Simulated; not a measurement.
**Ba3Sc: a trial structure relaxed**

Where does Ba3Sc go from the start given, Cu3Au (L1_2) type (Pm-3m, No. 221)?

Method: DFT PBE, scalar-relativistic, plane waves, PAW.

### Step 1. The system as given

It takes space group Pm-3m (No. 221, cubic). Conventional cell: a = 5.057 Å, b = 5.057 Å, c = 5.057 Å, α = 90.00°, β = 90.00°, γ = 90.00°. Ba (site symmetry 4/mmm) is surrounded by 8 Ba at 3.58 Å and 4 Sc at 3.58 Å. Sc (site symmetry m-3m) is surrounded by 12 Ba at 3.58 Å.

Coordinates:

```cif
data_structure
_symmetry_space_group_name_H-M 'P 1'
_symmetry_Int_Tables_number 1
_cell_length_a 5.0566
_cell_length_b 5.0566
_cell_length_c 5.0566
_cell_angle_alpha 90.000
_cell_angle_beta 90.000
_cell_angle_gamma 90.000
_cell_volume 129.29
loop_
_atom_site_label
_atom_site_type_symbol
_atom_site_fract_x
_atom_site_fract_y
_atom_site_fract_z
_atom_site_occupancy
Ba1 Ba 0.00000 0.50000 0.50000 1
Ba2 Ba 0.50000 0.00000 0.50000 1
Ba3 Ba 0.50000 0.50000 0.00000 1
Sc1 Sc 0.00000 0.00000 0.00000 1
```

### Step 2. A first look at the start

File input.yaml:

```yaml
crystal:
  lattice:
    - [5.0565769302, 0.0, 0.0]
    - [0.0, 5.0565769302, 0.0]
    - [0.0, 0.0, 5.0565769302]
  atoms:
    - { symbol: Ba, position: [0.0, 0.5, 0.5] }
    - { symbol: Ba, position: [0.5, 0.0, 0.5] }
    - { symbol: Ba, position: [0.5, 0.5, 0.0] }
    - { symbol: Sc, position: [0.0, 0.0, 0.0] }
basis:
  ecutwfc: 420
kpoints:
  mp_grid: { grid: [4, 4, 4] }
hamiltonian:
  xc: pbe
scf:
  occupations: { method: gaussian, width: 0.1 }
  lower_state_search: "off"
output:
  forces: true
  stress: true
  eigenvalues: true
```

The run is started by

```bash
dft run input.yaml --threads 1 --pin off --max-ram 2560MiB --backend cpu --events-out ev --progress --plain --runs-dir out
```

Log (excerpt; [...] marks lines left out):

```text
Warning: RAYON_NUM_THREADS=1 ignored (pool sized by the plan → 1); use --threads N
[...]
Pseudopotentials: kind: paw
Pseudopotential: Ba, paw, valence charge 10, recommended cutoff 420 eV (normal), Ba.paw
Pseudopotential: Sc, paw, valence charge 11, recommended cutoff 420 eV (normal), Sc.paw
Functional definition: PBE
[...]
Crystal: 4 atoms, lattice volume = 129.291 Å³
Basis set: ecut = 420 eV, 2517 PW (Γ), exchange–correlation on 72×72×72 points (8 copies of the dense FFT grid, shifted against one another)
Bands: 25, of which v1, the nominal top of the filled ones, is band 21 counted from 1 (20 counted from 0)
Symmetry: 48 space group operations
Space group: Pm-3m (ITA 221), of the structure as read, at distance tolerance 5.1e-5 Å
[...]
SCF converged after 6 iterations
Free energy (F): -19981.795088 eV
[...]
E sigma→0 (E₀):  -19981.770639 eV
Entropy (-TS):   -0.048899 eV (-12.225 meV/atom)
Fermi energy:    11.266555 eV
[...]
--- Forces (eV/Å), atoms counted from 1 ---
  atom   1  Ba     0.00000000    -0.00000000     0.00000000
  atom   2  Ba     0.00000000    -0.00000000    -0.00000000
  atom   3  Ba     0.00000000    -0.00000000     0.00000000
  atom   4  Sc    -0.00000000     0.00000000     0.00000000
[...]
--- Stress (GPa, compression-positive) ---
        8.240469       0.000000       0.000000
        0.000000       8.240469       0.000000
        0.000000       0.000000       8.240469
  P = ⅓ Tr σ = 8.2405 GPa (82.405 kbar)
--- Band table (eV; the first three rows and the last of 10) ---
[... band rows left out ...]
[...]
```

It took 3.1 s on 1 thread of Arm Neoverse V1, shared host; peak memory 0.36 GiB.

From the probe: pressure 8.2 GPa, largest force 0.00 eV/Å, gap on this mesh none (metal). Stress or forces are large, so a loose relaxation on a coarse mesh comes first.

[end of part 1 of 4]
